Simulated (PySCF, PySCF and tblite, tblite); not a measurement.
# C5H8OS: a path driven as rotation about a bond, and NMR exchange, part 2 of 2

PySCF and tblite. Atoms count from 0. Earlier steps stand in the parts before.

## Step 8: Shieldings, end: PBE0/pcSseg-1

The job: settings as JSON, then the geometry in Å.

```
{"job": {"kind": "nmr", "xc": "PBE0", "basis": "pcSseg-1", "pop": false}, "charge": 0, "multiplicity": 1}
C      2.272081     1.112520    -0.620389
S      1.740207    -0.394907     0.247497
C     -0.016756    -0.357130     0.204165
C     -0.676331     0.796707    -0.464962
C     -0.639186    -1.399049     0.794539
C     -2.062493    -1.613592     0.902029
O     -2.567791    -2.570995     1.443387
H      1.908422     1.995569    -0.104787
H      1.935372     1.094454    -1.652034
H      3.357009     1.092074    -0.589538
H     -0.375076     0.855248    -1.510762
H     -0.396115     1.731052     0.021310
H     -1.756763     0.701889    -0.425711
H     -0.030655    -2.172696     1.244623
H     -2.706107    -0.833585     0.450051
```

The program printed:

```text
coarse grid: 13104 points
cycle   1  E = -668.0292770784  dE =  9.551e-01  |g| = 8.072e-01  |ddm| = 3.588e+00
cycle   2  E = -667.4344847678  dE =  5.948e-01  |g| = 1.823e+00  |ddm| = 3.904e+00
cycle   3  E = -668.1650530656  dE = -7.306e-01  |g| = 1.648e-01  |ddm| = 3.298e+00
cycle   4  E = -668.1702569723  dE = -5.204e-03  |g| = 9.484e-02  |ddm| = 2.704e-01
cycle   5  E = -668.1724391301  dE = -2.182e-03  |g| = 2.566e-02  |ddm| = 1.141e-01
cycle   6  E = -668.1725802254  dE = -1.411e-04  |g| = 8.550e-03  |ddm| = 2.956e-02
cycle   7  E = -668.1725958685  dE = -1.564e-05  |g| = 3.319e-03  |ddm| = 1.053e-02
cycle   8  E = -668.1725979826  dE = -2.114e-06  |g| = 1.210e-03  |ddm| = 4.113e-03
final grid: 121976 points
cycle   9  E = -668.2276918538  dE = -2.021e-05  |g| = 1.381e-02  |ddm| = 3.336e-02
cycle  10  E = -668.2275885704  dE =  1.033e-04  |g| = 2.639e-02  |ddm| = 3.715e-02
cycle  11  E = -668.2277302947  dE = -1.417e-04  |g| = 3.281e-03  |ddm| = 2.819e-02
cycle  12  E = -668.2277326138  dE = -2.319e-06  |g| = 2.788e-04  |ddm| = 3.295e-03
cycle  13  E = -668.2277326345  dE = -2.068e-08  |g| = 9.366e-05  |ddm| = 6.076e-04
cycle  14  E = -668.2277326367  dE = -2.233e-09  |g| = 3.108e-05  |ddm| = 1.621e-04
cycle  15  E = -668.2277326369  dE = -2.228e-10  |g| = 1.189e-05  |ddm| = 4.844e-05
converged SCF energy = -668.2277326369

GIAO shielding tensors (ppm)
atom      isotropic    diamagn.    paramagn.     s11        s22        s33       span
  0 C      168.527     252.108     -83.582    157.748    164.284    183.548     25.799
  1 S      437.165    1057.488    -620.324    283.417    366.249    661.827    378.410
  2 C       14.190     264.323    -250.133    -82.312    -17.127    142.011    224.322
  3 C      170.777     248.988     -78.211    152.456    179.838    180.038     27.582
  4 C       56.901     251.025    -194.124    -29.239     64.756    135.185    164.425
  5 C        1.582     249.132    -247.550    -92.005     -2.168     98.920    190.925
  6 O     -319.205     394.434    -713.638   -941.526   -389.941    373.852   1315.378
  7 H       29.286      30.694      -1.409     24.413     27.532     35.912     11.499
  8 H       29.283      30.673      -1.390     24.418     27.484     35.948     11.530
  9 H       29.665      28.307       1.358     24.892     26.684     37.419     12.526
 10 H       29.850      30.977      -1.127     25.287     29.107     35.156      9.869
 11 H       29.846      30.954      -1.108     25.298     29.060     35.181      9.882
 12 H       28.280      30.579      -2.300     23.030     27.030     34.778     11.748
 13 H       25.534      32.164      -6.631     22.136     23.402     31.064      8.928
 14 H       21.538      29.466      -7.928     18.646     21.114     24.853      6.206
```

Wall time 18 s (1 thread of Arm Neoverse V1, shared host); peak memory 0.83 GiB.

Key values: HOMO -6.62 eV, LUMO -1.53 eV; dipole 6.04 D.

## Step 9: Barriers, rates and exchange

The job: settings as JSON, then the geometry in Å.

```
{"job": {"smiles": "CS/C(C)=C/C=O", "charge": 0, "mult": 1, "motion": "rotation", "what": "enol ether", "atoms": [2, 1], "drives": [{"terms": [["t", [3, 2, 1, 0], 0.5], ["t", [4, 2, 1, 0], 0.5]], "by": 180, "n": 12}], "study": "path", "level": {"kind": "nmr", "xc": "PBE0", "basis": "pcSseg-1"}, "fields": [360, 500, 700], "first": 5, "seed": 493, "kind": "path"}, "charge": 0, "multiplicity": 1}
C      2.508704     0.077627    -0.501371
S      1.272702     1.342104    -0.101439
C     -0.228074     0.471697     0.100459
C     -1.357146     1.395023     0.438337
C     -0.343351    -0.863555    -0.033107
C     -1.577139    -1.598176     0.129736
O     -1.672291    -2.799079     0.006690
H      2.238583    -0.422033    -1.426686
H      2.592271    -0.628546     0.319130
H      3.445544     0.611504    -0.627881
H     -2.137937     1.337671    -0.318190
H     -0.997884     2.420534     0.489332
H     -1.792254     1.130930     1.400717
H      0.508968    -1.478872    -0.278752
H     -2.465110    -0.988839     0.381112
```

The program printed:

```text
stationary points (kcal/mol above the start)
  n  kind          group   xTB      DFT    lowest mode
  0  minimum      Cs       0.00     0.00      71.8
  1  saddle       C1       6.70     6.22     -68.3
  2  minimum      Cs       2.26     2.75      42.3

GFN2-xTB energies: T/K, barrier G, reaction G (kcal/mol), k forward, k back (1/s)
 150.00     6.13     2.14   7.37e+03   9.74e+06
 200.00     6.16     2.15   1.53e+06   3.41e+08
 250.00     6.22     2.16   3.82e+07   2.93e+09
 298.15     6.29     2.16   3.07e+08   1.18e+10
 350.00     6.37     2.18   1.53e+09   3.48e+10
 400.00     6.47     2.19   4.85e+09   7.58e+10
 500.00     6.70     2.21   2.45e+10   2.26e+11

PBE0/pcSseg-1 + D3(BJ) energies: T/K, barrier G, reaction G (kcal/mol), k forward, k back (1/s)
 150.00     5.65     2.62   3.63e+04   2.41e+08
 200.00     5.69     2.63   5.07e+06   3.79e+09
 250.00     5.74     2.64   9.95e+07   2.01e+10
 298.15     5.81     2.65   6.84e+08   5.95e+10
 350.00     5.90     2.66   3.02e+09   1.38e+11
 400.00     6.00     2.67   8.82e+09   2.53e+11
 500.00     6.23     2.69   3.95e+10   5.92e+11
```

Barriers by level (kcal/mol; entropies in cal/(mol K)). Zero-point and thermal terms come from xTB in every row. ΔG‡ leaves symmetry out; the rate counts equivalent paths (a factor of 2); effective ΔG‡, where given, is the barrier that would give that rate by Eyring's equation alone:

```tsv
level	ΔE‡	with zero-point	ΔH‡	ΔS‡	ΔG‡ (298 K)	ΔE of reaction	k at 298 K (1/s)	effective ΔG‡
GFN2-xTB	6.70	6.12	5.88	-1.4	6.29	2.26	3.1e+08	5.88
PBE0/pcSseg-1 + D3(BJ)	6.22	5.65	5.40	-1.4	5.81	2.74	6.8e+08	5.40
```

Sites that the driver pairs across this motion, and where their lines would merge (no couplings; faster rotations or exchange between molecules can average them sooner):

```tsv
nucleus	sites: shielding (ppm)	proton frequency (MHz)	spread (Hz)	coalescence (K)	lines at 298 K
17O	O6: -329.0; O6 (end): -319.2	700	927	not given	–
13C	C3: 166.2; C3 (end): 170.8	700	814	not given	–
13C	C4: 61.3; C4 (end): 56.9	700	783	not given	–
1H	H13: 26.19; H13 (end): 25.53	700	457	not given	–
13C	C5: -0.7; C5 (end): 1.6	700	402	not given	–
13C	C0: 166.6; C0 (end): 168.5	700	337	not given	–
1H	H10, H11, H12: 29.22; H10, H11, H12 (end): 29.32	700	72	not given	–
```

A dash: the driver gave no coalescence for this row (it judged the minor form too scarce).

Rows that set an atom against itself at the end compare its shielding in the two forms.

Lines of quadrupolar nuclei are broad, so their coalescence could hardly be seen.

## Step 10: What came out

This closing draws on all 2 parts.

| quantity | value |
| --- | --- |
| barrier (PBE0/pcSseg-1 + D3(BJ)) | ΔE‡ 6.2, ΔG‡(298 K) 5.8 kcal/mol |
| barrier (GFN2-xTB) | ΔE‡ 6.7 kcal/mol |
| rate at 298 K | 6.8e+08 s⁻¹ |
| end of the path | 2.7 kcal/mol from the start |

What this shows: DFT puts the top 6.2 kcal/mol above the start (xTB: 6.7); the rate from the DFT barrier is 6.8e+08 s⁻¹ at 298 K. An error of 1.4 kcal/mol changes that rate tenfold.
